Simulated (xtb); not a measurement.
# One shape, several levels: C3H5NSi (SMILES [H]/N=C\C#C[SiH3])

Aim: a comparison of 4 runs (GFN-FF, GFN2-xTB, GFN0-xTB, GFN1-xTB) of C3H5NSi. 

The results are computed with xtb 6.7.1.

3 further runs of the same task are left out: 3 set aside as unsound or not needed.

## (1) The structure to begin with

The species is C3H5NSi (10 atoms), meant as a singlet with charge 0. SMILES: `[H]/N=C\C#C[SiH3]`. The shape is that of a GFN2-xTB optimisation.

Bond lengths: N1–C2 1.262 Å, C2–C3 1.420 Å, C3–C4 1.211 Å, C4–Si5 1.849 Å, N1–H6 1.020 Å, C2–H7 1.088 Å, Si5–H8 1.464 Å, Si5–H9 1.464 Å, Si5–H10 1.464 Å. Some angles: N1–C2–C3 126.9°, C2–C3–C4 176.1°, C3–C4–Si5 178.4°, N1–C2–H7 117.2°, C3–C2–H7 116.0°, C2–N1–H6 114.6°, C4–Si5–H8 107.2°, C4–Si5–H9 108.0°, C4–Si5–H10 107.5°, H8–Si5–H9 111.3°.

## (2) Energy and gradient at GFN-FF (run 1)

start.xyz

```xyz
10
C3H5NSi
N     -1.62133     0.24653    -2.54225
C     -0.51684    -0.19630    -2.12326
C     -0.02902    -0.14530    -0.79105
C      0.31228    -0.07461     0.36867
Si     0.87998     0.02023     2.12624
H     -2.20352     0.68111    -1.82587
H      0.13814    -0.66909    -2.85282
H      1.19387     1.42265     2.40570
H      2.06448    -0.82828     2.26555
H     -0.21804    -0.45695     2.96911
```

Started as:

```
$ xtb start.xyz --gfnff --grad > out.txt
```

The program printed:

```text
* xtb version 6.7.1
[...]
         ::                     SUMMARY                     ::
         :::::::::::::::::::::::::::::::::::::::::::::::::::::
         :: total energy              -1.739781355928 Eh    ::
         :: gradient norm              0.074071135616 Eh/a0 ::
         ::.................................................::
         :: bond energy               -1.815091148118 Eh    ::
         :: angle energy               0.016659586039 Eh    ::
         :: torsion energy             0.000000001847 Eh    ::
         :: repulsion energy           0.087994913293 Eh    ::
         :: electrostat energy        -0.026217688563 Eh    ::
         :: dispersion energy         -0.004173720966 Eh    ::
         :: HB energy                 -0.000000203217 Eh    ::
         :: XB energy                  0.000000000000 Eh    ::
         :: bonded atm energy          0.001046903757 Eh    ::
         :: external energy            0.000000000000 Eh    ::
         :: add. restraining           0.000000000000 Eh    ::
         :: total charge              -0.000000000000 e     ::
[...]
molecular dipole:
                 x           y           z       tot (Debye)
 q only:        0.468      -0.009       1.027       2.869
           -------------------------------------------------
          | TOTAL ENERGY               -1.739781355928 Eh   |
          | GRADIENT NORM               0.074071135616 Eh/α |
           -------------------------------------------------
########################################################################
[WARNING] Runtime exception occurred
-1- gfnff_setup: Could not read topology file.
########################################################################
[...]
```

Standard error:

```text
normal termination of xtb
```

It took 0.021 s on 1 thread of Intel Xeon Platinum 8488C (Sapphire Rapids), shared host.

## (3) Energy and forces at GFN2-xTB (run 2)

detailed.inp

```
$chrg 0
$spin 0
$end
```

mol.xyz

```xyz
10
start
N     -1.62133     0.24653    -2.54225
C     -0.51684    -0.19630    -2.12326
C     -0.02902    -0.14530    -0.79105
C      0.31228    -0.07461     0.36867
Si     0.87998     0.02023     2.12624
H     -2.20352     0.68111    -1.82587
H      0.13814    -0.66909    -2.85282
H      1.19387     1.42265     2.40570
H      2.06448    -0.82828     2.26555
H     -0.21804    -0.45695     2.96911
```

Started as:

```
$ xtb mol.xyz --grad --json --gfn 2 -I detailed.inp --parallel 1 | tee xtb.out
```

The program printed:

```text
* xtb version 6.7.1
[...]
          :  # basis functions                  31          :
[...]
          :  # electrons                        26          :
[...]
          :  Hamiltonian                  GFN2-xTB          :
[...]
          :  net charge                          0          :
          :  unpaired electrons                  0          :
[...]
   *** convergence criteria satisfied after 12 iterations ***
[...]
         ::                     SUMMARY                     ::
         :::::::::::::::::::::::::::::::::::::::::::::::::::::
         :: total energy             -13.517252703864 Eh    ::
         :: gradient norm              0.000835510822 Eh/a0 ::
         :: HOMO-LUMO gap              2.833609455579 eV    ::
         ::.................................................::
         :: SCC energy               -13.772791807237 Eh    ::
         :: -> isotropic ES            0.021012209119 Eh    ::
         :: -> anisotropic ES          0.001651848935 Eh    ::
         :: -> anisotropic XC          0.019625746663 Eh    ::
         :: -> dispersion             -0.005525532004 Eh    ::
         :: repulsion energy           0.255539103372 Eh    ::
         :: add. restraining           0.000000000000 Eh    ::
         :: total charge               0.000000000000 e     ::
         :::::::::::::::::::::::::::::::::::::::::::::::::::::
[...]
        13        2.0000           -0.3813027             -10.3758 (HOMO)
        14                         -0.2771694              -7.5422 (LUMO)
[...]
     #   Z          covCN         q      C6AA      α(0)
     1   7 N        1.776    -0.297    28.518     7.908
     2   6 C        2.815     0.110    25.564     8.284
     3   6 C        1.968    -0.037    32.054     9.143
     4   6 C        1.862    -0.128    34.742     9.521
     5  14 Si       3.636     0.454    98.797    19.065
     6   1 H        0.860     0.143     1.453     1.888
     7   1 H        0.925     0.054     2.275     2.359
     8   1 H        0.918    -0.099     5.521     3.675
     9   1 H        0.918    -0.100     5.554     3.686
    10   1 H        0.918    -0.099     5.526     3.676
[...]
molecular dipole:
                 x           y           z       tot (Debye)
 q only:        0.333      -0.042       0.563
   full:        0.483      -0.034       0.940       2.687
molecular quadrupole (traceless):
[...]
          | TOTAL ENERGY              -13.517252703864 Eh   |
          | GRADIENT NORM               0.000835510822 Eh/α |
          | HOMO-LUMO GAP               2.833609455579 eV   |
           -------------------------------------------------
[...]
```

Standard error:

```text
normal termination of xtb
```

Run time: 0.038 s. Hardware: 1 thread of Intel Xeon Platinum 8488C (Sapphire Rapids), shared host.

Run 3 isn't shown in full; the table further down has it.

## (4) Energy and forces at GFN1-xTB (run 4)

detailed.inp is that of step 3.

start.xyz

```xyz
10

N     -1.621330     0.246530    -2.542250
C     -0.516840    -0.196300    -2.123260
C     -0.029020    -0.145300    -0.791050
C      0.312280    -0.074610     0.368670
Si     0.879980     0.020230     2.126240
H     -2.203520     0.681110    -1.825870
H      0.138140    -0.669090    -2.852820
H      1.193870     1.422650     2.405700
H      2.064480    -0.828280     2.265550
H     -0.218040    -0.456950     2.969110
```

Started as:

```
$ xtb start.xyz -I detailed.inp --grad --gfn 1 --json > run.log 2> xtb.err
```

The program printed:

```text
* xtb version 6.7.1
[...]
          :  # basis functions                  36          :
[...]
          :  # electrons                        26          :
[...]
          :  Hamiltonian                  GFN1-xTB          :
[...]
          :  net charge                          0          :
          :  unpaired electrons                  0          :
[...]
   *** convergence criteria satisfied after 11 iterations ***
[...]
         ::                     SUMMARY                     ::
         :::::::::::::::::::::::::::::::::::::::::::::::::::::
         :: total energy             -14.005817754238 Eh    ::
         :: gradient norm              0.038951389582 Eh/a0 ::
         :: HOMO-LUMO gap              3.348096970249 eV    ::
         ::.................................................::
         :: SCC energy               -14.248770456562 Eh    ::
         :: -> electrostatic           0.018903098290 Eh    ::
         :: repulsion energy           0.246094346944 Eh    ::
         :: dispersion energy         -0.003141644619 Eh    ::
         :: halogen bond corr.         0.000000000000 Eh    ::
         :: add. restraining           0.000000000000 Eh    ::
         :: total charge              -0.000000000000 e     ::
         :::::::::::::::::::::::::::::::::::::::::::::::::::::
[...]
        13        2.0000           -0.4379334             -11.9168 (HOMO)
        14                         -0.3148931              -8.5687 (LUMO)
[...]
     #   Z sym  total        # sym  WBO       # sym  WBO       # sym  WBO
 ---------------------------------------------------------------------------
     1   7 N    3.003 --     2 C    1.875     6 H    0.953     4 C    0.125
     2   6 C    3.970 --     1 N    1.875     3 C    1.113     7 H    0.953
     3   6 C    3.975 --     4 C    2.633     2 C    1.113     5 Si   0.163
     4   6 C    3.928 --     3 C    2.633     5 Si   1.086     1 N    0.125
     5  14 Si   4.058 --     4 C    1.086     9 H    0.932    10 H    0.931
                             8 H    0.930     3 C    0.163
     6   1 H    0.976 --     1 N    0.953
     7   1 H    1.018 --     2 C    0.953
     8   1 H    0.989 --     5 Si   0.930
     9   1 H    0.990 --     5 Si   0.932
    10   1 H    0.989 --     5 Si   0.931
 ---------------------------------------------------------------------------
[...]
          | TOTAL ENERGY              -14.005817754238 Eh   |
          | GRADIENT NORM               0.038951389582 Eh/α |
          | HOMO-LUMO GAP               3.348096970249 eV   |
           -------------------------------------------------
[...]
```

Standard error:

```text
normal termination of xtb
```

It took 0.03 s on 1 thread of Intel Xeon Platinum 8488C (Sapphire Rapids), shared host.

## (5) The series

```
run     level  energy (Eh)  dipole moment (D)  dispersion energy (kJ/mol)  largest force (eV/Å)  wall time
  1    GFN-FF    -1.739781               2.87                      -10.96                 1.985    0.021 s
  2  GFN2-xTB   -13.517253               2.69                      -14.51                 0.021    0.038 s
  3  GFN0-xTB   -13.834506               2.86                       -6.19                 0.692    0.029 s
  4  GFN1-xTB   -14.005818               1.61                       -8.25                 1.481     0.03 s
```

## (6) Results

| quantity | value |
| --- | --- |
| run 4: total energy | -14.00582 Eh |
| run 4: dipole moment | 1.61 D |
| run 4: HOMO energy | -11.92 eV |
| run 4: LUMO energy | -8.57 eV |
| run 4: HOMO–LUMO gap | 3.35 eV |
| run 4: dispersion energy | -8.25 kJ/mol |
| run 4: largest force on an atom | 1.481 eV/Å |

In words: The dipole moment (its size) runs from 1.61 D (GFN1-xTB) to 2.87 D (GFN-FF). Over runs 2, 3, 4 the HOMO–LUMO gap runs from 2.83 eV (GFN2-xTB) to 3.44 eV (GFN0-xTB). Force-field and semi-empirical energies have zeros of their own, so their totals don't compare. All runs together took 0.12 s, the longest 0.038 s.
